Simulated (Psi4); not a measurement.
**InN2H4 (SMILES [NH2][In][NH2]): UPBE0/def2-SVPD (core potential)**

What is the vertical ionisation energy of InN2H4 at UPBE0/def2-SVPD (core potential)? 

The calculation is run with Psi4 1.11.

## 1. The molecule

The species is InN2H4 (7 atoms), meant as a doublet with charge 0. As SMILES, `[NH2][In][NH2]`. The shape comes from GFN2-xTB, which is rough for such elements, and wasn't checked as a minimum. This is one conformer, not always the lowest.

Bond lengths: N1–In2 2.185 Å, In2–N3 2.185 Å, N1–H4 1.017 Å, N1–H5 1.018 Å, N3–H6 1.017 Å, N3–H7 1.017 Å. Angles: N1–In2–N3 105.4°, In2–N1–H4 115.9°, In2–N1–H5 106.6°, In2–N3–H6 115.8°, In2–N3–H7 106.7°, H4–N1–H5 105.6°, H6–N3–H7 105.5°.

## 2. The energy at UPBE0/def2-SVPD (core potential)

run.py

```python
import psi4

psi4.set_memory(1600000000)
psi4.set_num_threads(1)
psi4.core.set_output_file('psi4.out', False)

molecule = psi4.geometry("""
0 2
N     -1.589070     0.545230    -0.462220
In    -0.360410    -0.437980     1.053550
N      1.666770    -0.453800     0.238780
H     -2.594820     0.480500    -0.328850
H     -1.399520     0.071270    -1.342680
H      2.404170    -0.704450     0.892740
H      1.872890     0.499240    -0.051330
units angstrom
symmetry c1
""")

options = {'basis': 'def2-SVPD', 'reference': 'uks', 'puream': True, 'e_convergence': 1e-09, 'd_convergence': 1e-08, 'scf_type': 'pk', 'dft_radial_points': 99, 'dft_spherical_points': 590, 'maxiter': 200}
psi4.set_options(options)

E, wfn = psi4.energy("pbe0", molecule=molecule, return_wfn=True)
psi4.oeprop(wfn, "WIBERG_LOWDIN_INDICES", "QUADRUPOLE", "MAYER_INDICES")
print(f'pbe0 energy: {E:.10f} Eh')
```

Launch:

```sh
$ python run.py
```

psi4.out:

```text
[...]
    !!!  WARNING: ECP capability is in beta. Please check occupations closely.  !!!
[...]
  Running in c1 symmetry.
[...]
  Nuclear repulsion =  114.515836907172499
[...]
  Multiplicity = 2
[...]
  Nalpha       = 20
  Nbeta        = 19
[...]
    Number of basis functions: 104
[...]
   @UKS iter   1:  -301.22346743270532   -7.93899e-01   1.06586e-02 DIIS/ADIIS
[...]
   @UKS iter  15:  -301.81926888145438   -1.47793e-12   2.71469e-09 DIIS
[...]
   @S^2 Observed:                7.617174648E-01
[...]
    Orbital Energies [Eh]
    ---------------------
    Alpha Occupied:
       1A    -14.374598     2A    -14.374463     3A     -4.707251
       4A     -3.106369     5A     -3.100537     6A     -3.096764
       7A     -0.839203     8A     -0.837987     9A     -0.774283
      10A     -0.772915    11A     -0.771316    12A     -0.764764
      13A     -0.758757    14A     -0.468635    15A     -0.463019
      16A     -0.419278    17A     -0.344837    18A     -0.284570
      19A     -0.278004    20A     -0.218373
    Alpha Virtual:
      21A     -0.045449    22A      0.005607    23A      0.008838
      24A      0.026526    25A      0.068413    26A      0.068729
[...]
  @UKS Final Energy:  -301.81926888145438
   => Energetics <=
    Nuclear Repulsion Energy =            114.5158369071724991
    One-Electron Energy =                -714.4089430023968816
    Two-Electron Energy =                 322.3317874776288932
    DFT Exchange-Correlation Energy =     -24.2579502638588487
    Empirical Dispersion Energy =           0.0000000000000000
    VV10 Nonlocal Energy =                  0.0000000000000000
    Total Energy =                       -301.8192688814543772
[...]
 Multipole Moments:
 ------------------------------------------------------------------------------------
     Multipole            Electronic (a.u.)      Nuclear  (a.u.)        Total (a.u.)
 ------------------------------------------------------------------------------------
 L = 1.  Multiply by 2.5417464519 to convert [e a0] to [Debye]
 Dipole X            :         -7.5103693            7.3415588           -0.1688105
 Dipole Y            :         -9.1055532            8.9072298           -0.1983235
 Dipole Z            :         21.9267199          -21.4430077            0.4837122
 Magnitude           :                                                    0.5493693
 L = 2.  Multiply by 1.3450342976 to convert [e a0^2] to [Debye ang]
 Quadrupole XX       :       -229.5217172          203.7351934          -25.7865239
 Quadrupole XY       :         41.5667450          -39.6377027            1.9290423
[...]
```

The script printed:

```text
pbe0 energy: -301.8192688815 Eh
```

It took 28 s on 1 thread of Intel Xeon 6975P-C (Granite Rapids), shared host; peak memory 0.7 GiB.

## 3. The singlet cation: energy and forces at PBE0/def2-SVPD (core potential)

job.in

```
memory 1600 MB

molecule mol {
  1 1
  N     -1.589070     0.545230    -0.462220
  In    -0.360410    -0.437980     1.053550
  N      1.666770    -0.453800     0.238780
  H     -2.594820     0.480500    -0.328850
  H     -1.399520     0.071270    -1.342680
  H      2.404170    -0.704450     0.892740
  H      1.872890     0.499240    -0.051330
  symmetry c1
}

set {
  basis                def2-SVPD
  puream               true
  e_convergence        1e-09
  d_convergence        1e-08
  scf_type             pk
  dft_radial_points    99
  dft_spherical_points 590
}

result, w = gradient('pbe0', return_wfn=True)
oeprop(w, 'DIPOLE', 'WIBERG_LOWDIN_INDICES', 'QUADRUPOLE')
```

Launch:

```sh
$ psi4 -n 1 job.in job.out
```

job.out:

```text
[...]
    !!!  WARNING: ECP capability is in beta. Please check occupations closely.  !!!
[...]
  Running in c1 symmetry.
[...]
  Nuclear repulsion =  114.515836907172499
[...]
  Multiplicity = 1
[...]
  Nalpha       = 19
  Nbeta        = 19
[...]
    Number of basis functions: 104
[...]
   @RKS iter   1:  -301.03595959539842   -6.06391e-01   9.56392e-03 DIIS/ADIIS
[...]
   @RKS iter  13:  -301.52710912105869   -2.61480e-12   2.68375e-09 DIIS
[...]
    Orbital Energies [Eh]
    ---------------------
    Doubly Occupied:
       1A    -14.609855     2A    -14.609686     3A     -4.963484
       4A     -3.361400     5A     -3.359149     6A     -3.352246
       7A     -1.064670     8A     -1.059681     9A     -1.029624
      10A     -1.027401    11A     -1.023891    12A     -1.012296
      13A     -1.003631    14A     -0.682799    15A     -0.677036
      16A     -0.636051    17A     -0.560998    18A     -0.493205
      19A     -0.476937
[...]
  @RKS Final Energy:  -301.52710912105869
   => Energetics <=
    Nuclear Repulsion Energy =            114.5158369071724991
    One-Electron Energy =                -705.1126433492356682
    Two-Electron Energy =                 313.1062888235777564
    DFT Exchange-Correlation Energy =     -24.0365915025732484
    Empirical Dispersion Energy =           0.0000000000000000
    VV10 Nonlocal Energy =                  0.0000000000000000
    Total Energy =                       -301.5271091210586860
[...]
  -Total Gradient:
     Atom            X                  Y                   Z
    ------   -----------------  -----------------  -----------------
       1       -0.012558315451     0.011661120188    -0.029276345209
       2       -0.015672119329    -0.019104750782     0.045786059401
       3        0.028054064115     0.008076551429    -0.017315040720
       4        0.006440322129    -0.002527227104    -0.002379213910
       5       -0.002209773209     0.006432289387     0.005757321894
       6       -0.004361291835     0.004759124889    -0.002925691342
       7        0.000305707083    -0.009298943596     0.000357132044
[...]
 Multipole Moments:
 ------------------------------------------------------------------------------------
     Multipole            Electronic (a.u.)      Nuclear  (a.u.)        Total (a.u.)
 ------------------------------------------------------------------------------------
 L = 1.  Multiply by 2.5417464519 to convert [e a0] to [Debye]
 Dipole X            :         -7.4829717            7.3415588           -0.1414129
 Dipole Y            :         -9.0722326            8.9072298           -0.1650029
 Dipole Z            :         21.8459885          -21.4430077            0.4029808
 Magnitude           :                                                    0.4578396
 L = 2.  Multiply by 1.3450342976 to convert [e a0^2] to [Debye ang]
 Quadrupole XX       :       -219.1691817          203.7351934          -15.4339883
 Quadrupole XY       :         40.4941971          -39.6377027            0.8564944
[...]
```

Wall time 23 s (1 thread of Intel Xeon 6975P-C (Granite Rapids), shared host); peak memory 0.7 GiB.

## 4. Results

At UPBE0/def2-SVPD (core potential):

| quantity | value |
| --- | --- |
| doublet InN2H4: total energy | -301.81927 Eh |
| doublet InN2H4: dipole moment | 1.40 D |
| doublet InN2H4: HOMO energy (highest over α and β) | -5.94 eV |
| doublet InN2H4: LUMO energy (lowest over α and β) | -3.25 eV |
| doublet InN2H4: ⟨S²⟩ | 0.762 |
| singlet cation: total energy | -301.52711 Eh |
| singlet cation: HOMO energy | -12.98 eV |
| singlet cation: LUMO energy | -9.95 eV |
| singlet cation: HOMO–LUMO gap | 3.03 eV |
| singlet cation: largest force on an atom | 2.675 eV/Å |
| vertical ionisation energy (to the singlet cation) | 7.950 eV |

Removing an electron at fixed nuclei costs 7.95 eV (183 kcal/mol). Only the singlet of the ionised species was computed; a triplet could lie lower.
